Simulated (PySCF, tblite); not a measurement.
**C₄H₁₂AsB: geometry, infrared bands and NMR shifts**

What infrared bands and NMR shifts should C₄H₁₂AsB (`C[B@@H-]([AsH3+])C1CC1`) show?

The runs use tblite 0.8.0 and PySCF 2.14.0, with density-fitted response routines of our own; the level of theory stands in each step. All values are computed, except where a source is named. Atoms are numbered from 0 throughout.

## (1) The starting structure

18 atoms, charge 0, multiplicity 1; geometry from: force field or distance geometry start.

Bonds of the start (Å): C0–B1 1.59, B1–As2 2.08, B1–C3 1.58, C3–C4 1.50, C4–C5 1.50, C5–C3 1.51, C0–H6 1.11, C0–H7 1.12, C0–H8 1.11, B1–H9 1.17, As2–H10 1.55, As2–H11 1.55, As2–H12 1.57, C3–H13 1.13, C4–H14 1.12, C4–H15 1.12, C5–H16 1.12, C5–H17 1.10.

## (2) Relaxing the molecule with GFN2-xTB

What the job is given:

```
{"job": {"kind": "relax", "xc": "GFN2-xTB", "basis": "xTB"}, "charge": 0, "multiplicity": 1}
C      0.406800     1.695400    -0.157600
B      0.509800     0.155100    -0.524600
As     2.339800    -0.624400     0.084600
C     -0.578600    -0.627900     0.306300
C     -1.812400    -1.184400    -0.331900
C     -1.893500     0.095400     0.451900
H      1.372000     2.135300     0.154800
H     -0.318600     1.877500     0.672500
H      0.046300     2.232900    -1.061800
H      0.398500     0.027200    -1.687200
H      3.210800    -0.859300    -1.172100
H      2.936800     0.369100     1.111000
H      2.124600    -2.004900     0.801700
H     -0.203800    -1.192100     1.208900
H     -1.907600    -1.137000    -1.448400
H     -2.292900    -2.042000     0.200300
H     -2.277200     0.073000     1.503300
H     -2.069600     1.017500    -0.123600
```

Run with:

```console
$ OMP_NUM_THREADS=1 python probes_run.py task.json out
```

This one command runs all jobs of the session in turn.

Standard output:

```text
step      E/eV     max force
  0    -494.45167    1.582
  1    -494.69039    1.237
  2    -494.98344    1.127
  3    -495.13620    1.120
  4    -495.34245    0.830
  5    -495.41138    0.587
  6    -495.46829    0.528
  7    -495.50463    0.496
  8    -495.54986    0.537
  9    -495.59682    0.542
 10    -495.64445    0.457
 11    -495.67992    0.373
 12    -495.70725    0.390
 13    -495.73541    0.468
 14    -495.76126    0.460
 15    -495.78325    0.387
 16    -495.80527    0.465
 17    -495.82820    0.449
 18    -495.85238    0.443
 19    -495.87233    0.367
 20    -495.88670    0.328
 21    -495.89750    0.277
 22    -495.90569    0.206
 23    -495.91125    0.260
 24    -495.91533    0.145
 25    -495.91972    0.152
 26    -495.92307    0.151
 27    -495.92633    0.146
 28    -495.92840    0.111
 29    -495.93027    0.093
 30    -495.93216    0.097
 31    -495.93395    0.098
 32    -495.93530    0.084
 33    -495.93635    0.071
 34    -495.93731    0.069
 35    -495.93832    0.071
 36    -495.93929    0.076
 37    -495.94017    0.079
 38    -495.94102    0.083
 39    -495.94191    0.074
 40    -495.94286    0.065
 41    -495.94383    0.091
 42    -495.94493    0.092
 43    -495.94631    0.090
 44    -495.94797    0.104
 45    -495.94972    0.106
 46    -495.95157    0.141
 47    -495.95373    0.134
 48    -495.95640    0.183
 49    -495.95939    0.186
 50    -495.96209    0.119
 51    -495.96431    0.114
 52    -495.96630    0.105
 53    -495.96830    0.188
 54    -495.97047    0.141
 55    -495.97294    0.109
 56    -495.97437    0.102
 57    -495.97721    0.161
 58    -495.98148    0.202
 59    -495.98615    0.168
 60    -495.99059    0.136
 61    -495.99355    0.214
 62    -495.99855    0.211
 63    -496.00335    0.186
 64    -496.01414    0.205
 65    -496.01801    0.215
 66    -496.02506    0.219
 67    -496.03390    0.257
 68    -496.03875    0.219
 69    -496.04679    0.238
 70    -496.05744    0.214
 71    -496.05895    0.279
 72    -496.06444    0.186
 73    -496.06916    0.192
 74    -496.07515    0.266
 75    -496.08251    0.238
 76    -496.08893    0.222
 77    -496.09297    0.232
 78    -496.09662    0.112
 79    -496.09849    0.110
 80    -496.10069    0.128
 81    -496.10293    0.108
 82    -496.10642    0.110
 83    -496.10996    0.125
 84    -496.11285    0.147
 85    -496.11566    0.156
 86    -496.11888    0.186
 87    -496.12415    0.178
 88    -496.12764    0.162
 89    -496.13029    0.153
 90    -496.13329    0.116
 91    -496.13736    0.127
 92    -496.14076    0.098
 93    -496.14257    0.112
 94    -496.14326    0.092
 95    -496.14429    0.114
 96    -496.14538    0.093
 97    -496.14704    0.066
 98    -496.14796    0.084
 99    -496.14863    0.065
100    -496.14943    0.064
101    -496.15066    0.070
102    -496.15165    0.074
103    -496.15271    0.076
104    -496.15399    0.074
105    -496.15541    0.075
106    -496.15663    0.093
107    -496.15768    0.117
108    -496.15869    0.117
109    -496.15979    0.118
110    -496.16101    0.099
111    -496.16221    0.082
112    -496.16337    0.073
113    -496.16441    0.077
114    -496.16522    0.075
115    -496.16580    0.047
116    -496.16624    0.040
117    -496.16657    0.042
118    -496.16684    0.034
119    -496.16707    0.033
120    -496.16726    0.034
121    -496.16744    0.035
122    -496.16764    0.029
123    -496.16785    0.024
124    -496.16802    0.022
125    -496.16821    0.029
126    -496.16843    0.037
127    -496.16873    0.053
128    -496.16919    0.061
129    -496.16968    0.043
130    -496.17000    0.032
131    -496.17024    0.033
132    -496.17054    0.042
133    -496.17089    0.045
134    -496.17125    0.043
135    -496.17156    0.041
136    -496.17180    0.027
137    -496.17197    0.025
138    -496.17210    0.020
139    -496.17220    0.018
140    -496.17226    0.019
141    -496.17231    0.018
142    -496.17235    0.013
143    -496.17239    0.013
144    -496.17241    0.010
```

Step by step: (not every step is listed)

```tsv
step	energy from step 0 (eV)	largest force (eV/Å)
0	0.0000	1.5822
1	-0.2387	1.2369
2	-0.5318	1.1267
3	-0.6845	1.1202
4	-0.8908	0.8300
5	-0.9597	0.5874
6	-1.0166	0.5281
7	-1.0530	0.4957
8	-1.0982	0.5370
21	-1.4458	0.2775
34	-1.4856	0.0690
47	-1.5021	0.1345
60	-1.5389	0.1357
73	-1.6175	0.1915
86	-1.6672	0.1863
99	-1.6970	0.0654
112	-1.7117	0.0731
125	-1.7165	0.0289
138	-1.7204	0.0204
139	-1.7205	0.0185
140	-1.7206	0.0193
141	-1.7206	0.0185
142	-1.7207	0.0134
143	-1.7207	0.0128
144	-1.7207	0.0095
```

Close pairs (by a distance rule), those that changed most:

```tsv
bond	before (Å)	after (Å)	change (Å)
B1–As2	2.080	3.947	+1.867
As2–H12	1.570	1.497	-0.073
As2–H11	1.548	1.495	-0.053
As2–H10	1.547	1.495	-0.052
C4–H14	1.122	1.079	-0.043
C5–H16	1.119	1.080	-0.040
C3–H13	1.128	1.089	-0.039
C4–H15	1.118	1.081	-0.037
```

The next job starts from the end point, and lists it.

## (3) Harmonic vibrations with GFN2-xTB

What the job is given:

```
{"job": {"kind": "ir", "xc": "GFN2-xTB", "basis": "xTB"}, "charge": 0, "multiplicity": 1}
C      0.757527     1.935907    -0.507936
B     -0.602450     1.169927    -0.693521
As     2.345108    -1.239848     0.348472
C     -0.991339     0.035769     0.276315
C     -1.503542    -1.277594    -0.305653
C     -2.429284    -0.412039     0.458772
H      1.483477     1.492864    -1.196379
H      1.176671     1.843562     0.493645
H      0.704174     2.991735    -0.764066
H     -1.297217     1.423754    -1.604522
H      3.655583    -1.124180    -0.360851
H      2.837559    -0.264029     1.368994
H      2.918974    -2.347895     1.176115
H     -0.375662    -0.099743     1.164731
H     -1.622066    -1.337589    -1.376434
H     -1.142078    -2.190175     0.146810
H     -2.732618    -0.719718     1.448341
H     -3.191578     0.125610    -0.084492
```

Standard output:

```text
mode    cm-1     km/mol
  1     -61.8      0.44
  2      27.3      0.14
  3      34.4      0.20
  4      51.1      0.82
  5      76.4      1.08
  6      86.7      0.33
  7     101.5      1.37
  8     144.9      1.10
  9     231.2      0.01
 10     266.0      0.14
 11     376.2      0.25
 12     609.3      8.09
 13     767.8      1.07
 14     807.9      6.81
 15     820.6     92.57
 16     875.0     56.47
 17     897.9      8.86
 18     904.6      9.31
 19     990.0     13.19
 20    1007.1    111.33
 21    1010.0    141.54
 22    1034.7     85.29
 23    1040.4     95.58
 24    1050.1     11.03
 25    1064.1      3.47
 26    1096.3     25.22
 27    1111.5      2.40
 28    1160.5      0.38
 29    1167.1    156.12
 30    1257.9      6.94
 31    1363.9     69.63
 32    1371.7     26.07
 33    1435.3      0.21
 34    1465.4      7.17
 35    1481.5      6.13
 36    1485.9      2.67
 37    1957.5    799.77
 38    1969.3    815.28
 39    1981.3    387.34
 40    2613.0    136.99
 41    2950.6     34.44
 42    2969.9     67.78
 43    3003.0     70.58
 44    3029.4     30.56
 45    3067.0     27.99
 46    3084.4     23.24
 47    3091.3     15.78
 48    3105.2     61.56
```

Which atoms move in the most intense modes:

```tsv
cm⁻¹	km/mol	atoms
1007	111.3	H9 19 %, H7 18 %, C0 17 %, B1 15 %
1010	141.5	H10 31 %, H11 25 %, H12 24 %
1040	95.6	H11 43 %, H12 43 %, H10 12 %
1167	156.1	B1 44 %, H13 21 %, H9 13 %
1958	799.8	H12 87 %, H11 10 %
1969	815.3	H11 62 %, H10 33 %
1981	387.3	H10 65 %, H11 27 %
2613	137.0	H9 92 %
```


## (4) Nuclear shieldings: PBE0/pcSseg-1

Same as in step 3 but for these lines:

```diff
@@ -1,2 +1,2 @@
-{"job": {"kind": "ir", "xc": "GFN2-xTB", "basis": "xTB"}, "charge": 0, "multiplicity": 1}
+{"job": {"kind": "nmr", "xc": "PBE0", "basis": "pcSseg-1"}, "charge": 0, "multiplicity": 1}
 C      0.757527     1.935907    -0.507936
```

Method: GIAO PBE0/pcSseg-1 NMR shielding, non-relativistic, gas phase.

Standard output:

```text
coarse grid: 62896 points
cycle   1  E = -2419.4901673838  dE = -4.782e-01  |g| = 7.699e-01  |ddm| = 3.522e+00
cycle   2  E = -2419.4887016068  dE =  1.466e-03  |g| = 6.181e-01  |ddm| = 8.060e-01
cycle   3  E = -2419.5464691520  dE = -5.777e-02  |g| = 1.013e-01  |ddm| = 5.093e-01
cycle   4  E = -2419.5487188831  dE = -2.250e-03  |g| = 2.632e-02  |ddm| = 1.024e-01
cycle   5  E = -2419.5488579374  dE = -1.391e-04  |g| = 5.243e-03  |ddm| = 2.254e-02
cycle   6  E = -2419.5488643649  dE = -6.427e-06  |g| = 1.089e-03  |ddm| = 5.880e-03
final grid: 133584 points
cycle   7  E = -2419.5488943541  dE = -4.725e-08  |g| = 1.172e-03  |ddm| = 3.021e-03
cycle   8  E = -2419.5488942543  dE =  9.975e-08  |g| = 1.356e-03  |ddm| = 2.266e-03
cycle   9  E = -2419.5488947216  dE = -4.672e-07  |g| = 9.740e-05  |ddm| = 1.163e-03
cycle  10  E = -2419.5488947235  dE = -1.938e-09  |g| = 1.588e-05  |ddm| = 8.406e-05
cycle  11  E = -2419.5488947236  dE = -5.366e-11  |g| = 3.137e-06  |ddm| = 1.517e-05
converged SCF energy = -2419.5488947236

GIAO shielding tensors (ppm)
atom      isotropic    diamagn.    paramagn.     s11        s22        s33       span
  0 C      169.486     253.296     -83.810    147.818    175.627    185.011     37.193
  1 B       14.320     191.232    -176.912    -65.931     -6.413    115.303    181.233
  2 As    1987.207    2876.953    -889.746   1889.609   2015.402   2056.611    167.002
  3 C      164.199     251.325     -87.126    113.005    168.371    211.221     98.216
  4 C      174.471     250.038     -75.567    146.046    179.482    197.884     51.838
  5 C      172.459     254.680     -82.221    147.793    175.160    194.425     46.632
  6 H       31.079      31.690      -0.611     25.993     31.899     35.344      9.351
  7 H       30.311      33.365      -3.054     27.063     31.244     32.625      5.562
  8 H       30.383      29.418       0.965     26.469     27.669     37.009     10.540
  9 H       24.867      31.141      -6.274     19.091     26.957     28.552      9.461
 10 H       29.764      29.249       0.515     22.362     23.866     43.064     20.701
 11 H       29.720      30.375      -0.655     23.030     24.458     41.673     18.643
 12 H       29.753      29.103       0.650     22.700     23.264     43.295     20.595
 13 H       30.724      34.455      -3.732     25.550     28.604     38.017     12.467
 14 H       30.851      31.057      -0.207     25.927     27.026     39.599     13.672
 15 H       30.650      31.100      -0.450     25.253     27.789     38.907     13.654
 16 H       30.492      30.870      -0.378     24.719     27.247     39.508     14.789
 17 H       30.709      30.850      -0.141     24.732     27.023     40.373     15.641
```

It took 37 s on 1 thread of Arm Neoverse V1, shared host; peak memory 0.77 GiB.

Shifts follow as δ = σ(reference) − σ, with reference shieldings (ppm) from runs at the same level and on the same kind of geometry: 1H TMS 31.72, 13C TMS 186.9, 11B BF3·OEt2 100.1, 75As AsH3 1989. The references are single molecules in the gas phase. Shifts against hydride references such as AlH4− lie on their own scale. Each atom is listed at this fixed geometry, with no averaging over motion; a spectrum would average atoms that exchange fast.

```tsv
atoms	σ (ppm)	δ (ppm)
C3	164.2	22.7
C0	169.5	17.4
C5	172.5	14.5
C4	174.5	12.5
H9	24.87	6.85
H11	29.72	2.00
H12	29.75	1.96
H10	29.76	1.95
H7	30.31	1.41
H8	30.38	1.33
H16	30.49	1.23
H15	30.65	1.07
H17	30.71	1.01
H13	30.72	0.99
H14	30.85	0.87
H6	31.08	0.64
B1	14.3	85.7
As2	1987	1
```

Charges from the same density, by scheme (e):

```tsv
atoms	Mulliken	IAO	Hirshfeld	ESP fit
C0	-0.54	-0.57	-0.20	-0.73
B1	0.37	0.18	0.16	0.47
As2	-0.17	0.07	0.14	-0.03
C3	-0.47	-0.27	-0.12	-0.34
C4	-0.20	-0.26	-0.08	-0.30
C5	-0.18	-0.27	-0.08	-0.25
```

Mayer bond orders: C0–B1 1.04, B1–As2 -0.01, B1–C3 1.01, C3–C4 0.91, C4–C5 1.00, C5–C3 0.93.

Ring of atoms C3, C4, C5: NICS(0) -43.1, NICS(1) -7.7, NICS(1)zz -22.9 ppm (means of both faces).

In rings of three or four atoms NICS is ruled by the nearby σ bonds, so it says little on aromaticity.

Orbitals, density, ELF and potential are computed afterwards from the orbital file.

Frontier orbitals at PBE0/pcSseg-1, with the share of their density that lies nearest to each atom:

```tsv
orbital	energy (eV)	lies on
HOMO	-7.79	As2 51 %; H10, H11, H12 about 9 % each; C3 7 %
LUMO	-0.59	B1 52 %; H9 13 %; H6 7 %
```

ELF in a plane through or near 6 of the atoms.

Values, 10 rows by 14 columns:
```
0.00 0.00 0.00 0.00 0.00 0.00 0.00 0.00 0.00 0.00 0.00 0.00 0.00 0.00
0.00 0.00 0.00 0.00 0.00 0.01 0.21 0.02 0.00 0.00 0.00 0.00 0.00 0.00
0.00 0.00 0.00 0.00 0.01 0.54 1.00 0.81 0.01 0.00 0.00 0.00 0.00 0.00
0.00 0.00 0.00 0.00 0.04 0.57 0.49 0.86 0.17 0.17 0.00 0.00 0.00 0.00
0.00 0.00 0.00 0.04 0.02 0.14 0.25 0.57 0.89 0.12 0.73 0.73 0.00 0.00
0.00 0.00 0.08 0.53 0.71 0.67 0.03 0.72 0.09 0.55 0.98 0.94 0.02 0.00
0.00 0.00 0.09 0.33 0.15 0.62 0.16 0.07 0.21 0.56 0.46 0.04 0.00 0.00
0.00 0.00 0.43 1.00 0.99 0.29 0.05 0.16 0.73 0.04 0.02 0.00 0.00 0.00
0.00 0.00 0.00 0.20 0.22 0.00 0.00 0.00 0.00 0.00 0.00 0.00 0.00 0.00
0.00 0.00 0.00 0.00 0.00 0.00 0.00 0.00 0.00 0.00 0.00 0.00 0.00 0.00
```
The map spans 12.5 Å across and 11.4 Å up, centred on the molecule. Atoms in the plane (x, y in Å): C0 (-0.7, 2.0), C3 (1.0, -0.1), C5 (2.4, -0.7), H8 (-0.6, 3.1), H12 (-3.1, -2.5), H17 (3.2, 0.0).

log10 of the density (e/Å³) in the same plane.

Ten even steps from '0' (-4.0) to '9' (1.1):
```
0000000000000000000000000000
0000000000001000000000000000
0000000001223321000000000000
0000000012345543110000000000
0000000123567754322100000000
0000000235678765443210000000
0000001235789876554321000000
0000012235677777655333210000
0001233344566677765555431000
0002345555544578877777542000
0013456776655678888887542000
0013456787765567778876532000
0013456787765456667765421000
0013456776654445665544320000
0012456775543344544332100000
0001345554322122332110000000
0000123332210001110000000000
0000001110000000000000000000
0000000000000000000000000000
0000000000000000000000000000
```
The map spans 12.5 Å across and 11.4 Å up, centred on the molecule. Atoms in the plane (x, y in Å): C0 (-0.7, 2.0), C3 (1.0, -0.1), C5 (2.4, -0.7), H8 (-0.6, 3.1), H12 (-3.1, -2.5), H17 (3.2, 0.0).

On the surface of density 0.002 e/bohr³ the electrostatic potential runs from -0.46 to 0.73 V.

## (5) What came out

| quantity | value |
| --- | --- |
| strongest single infrared mode (GFN2-xTB) | 1969 cm⁻¹, 815 km/mol |
| zero-point energy (GFN2-xTB) | 87.9 kcal/mol |
| 13C shifts against TMS (PBE0/pcSseg-1) | 22.7, 17.4, 14.5, 12.5 ppm |
| 1H shifts against TMS (PBE0/pcSseg-1) | 6.85, 2.00, 1.96, 1.95, 1.41, 1.33, 1.23, 1.07, 1.01, 0.99, 0.87, 0.64 ppm |
| 11B shifts against BF3·OEt2 (PBE0/pcSseg-1) | 85.7 ppm |
| 75As shifts against AsH3 (PBE0/pcSseg-1) | 1 ppm |
| surface potential, least and greatest | -0.46 V and 0.73 V |

**Reading.** The optimisation took 144 steps and gained 1.721 eV; among the close pairs (by a distance rule), B1–As2 changed most, from 2.080 to 3.947 Å. The lowest mode is imaginary (62i cm⁻¹), so the xTB geometry is not a minimum. The strongest single mode, at 1969 cm⁻¹, moves mainly H11 and H10. Unscaled tight-binding wavenumbers are off by several per cent, some by more. Its intensities can rank the bands wrongly. The structure rearranged or came apart on optimisation; the results belong to the end geometry, not to the formula as drawn. Shifts at one fixed geometry are not the observed spectrum, which averages over the motion. At PBE0/pcSseg-1: The widest tensor belongs to B1: span 181 ppm, with a paramagnetic part of -177 ppm. By nearest atom (PBE0/pcSseg-1), the HOMO sits on As2 51 %; H10, H11, H12 about 9 % each and the LUMO on B1 52 %; H9 13 %. Spin-orbit coupling is left out, which matters for shieldings and couplings at and beside the heavy atoms.
